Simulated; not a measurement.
Crystal: AgClO4.

```xyz
6
Lattice="-2.4880 2.4880 3.3730 2.4880 -2.4880 3.3730 2.4880 2.4880 -3.3730" Properties=species:S:1:pos:R:3 pbc="T T T"
Ag    0.0000    0.0000    3.3730
Cl    0.0000    0.0000    0.0000
O     1.6655   -1.6655    2.5237
O     1.6655    1.6655    4.2223
O    -1.6655    1.6655    2.5237
O     0.8225    0.8225    0.8493
```

```yaml
Program: an electronic-structure code
Task: relaxation of cell and atoms
Functional: PBEsol
Potentials_or_basis: built-in PAW
Cutoff: "420 eV (not typed: the program's choice for these potentials)"
k_mesh: 8 × 8 × 8
Occupations: fermi-dirac, width 0.05 eV
Spin: no spin polarisation
```

At the start: volume 13.92 Å³/atom.

Problem. Where does the relaxation end?

Solution. It ends after 9 steps and the volume is 13.64 Å³/atom (-2.0 %); space group I-42m (No. 121, to 0.05 Å).

Step by step:
```csv
step,energy change (eV),largest force (eV/Å),volume (Å³)
1,0.0000,1.1674,83.52
2,-0.0434,0.7274,81.44
3,-0.0644,0.0770,81.89
4,-0.0648,0.0209,81.95
5,-0.0650,0.0023,81.98
6,-0.0600,0.0028,81.98
7,-0.0609,0.0147,81.81
8,-0.0608,0.0011,81.86
9,-0.0603,0.0010,81.86
```

Final structure:
```
Ag Cl O
1.0
    -2.44679    2.44679    3.41835
     2.44679   -2.44679    3.41835
     2.44679    2.44679   -3.41835
Ag Cl O
1 1 4
Direct
  0.50000 0.50000 0.00000
  0.00000 0.00000 0.00000
  0.04519 0.70334 0.00000
  0.95481 0.95481 0.65815
  0.70334 0.04519 0.00000
  0.29666 0.29666 0.34185
```

Caveat: the plane-wave basis is chosen anew once the cell has moved, so the energies of steps on either side of that aren't comparable; the pressure holds a Pulay correction of +0.6 GPa for the finite cutoff; the PAW data sets come from PBE, with cores solved anew for the run's functional, which leaves a small shift of forces and pressure.

A run of the PBEsol cell relaxation behind this (6 atoms in its input) took 79 s on one thread of Intel Xeon at 2.3 GHz, with a peak memory of 0.46 GiB. The command was `dft run input.yaml --threads 1 --pin off --max-ram 3584MiB --backend cpu --events-out ev --progress --plain --runs-dir out`. The host was shared with other jobs. The program was a development build.
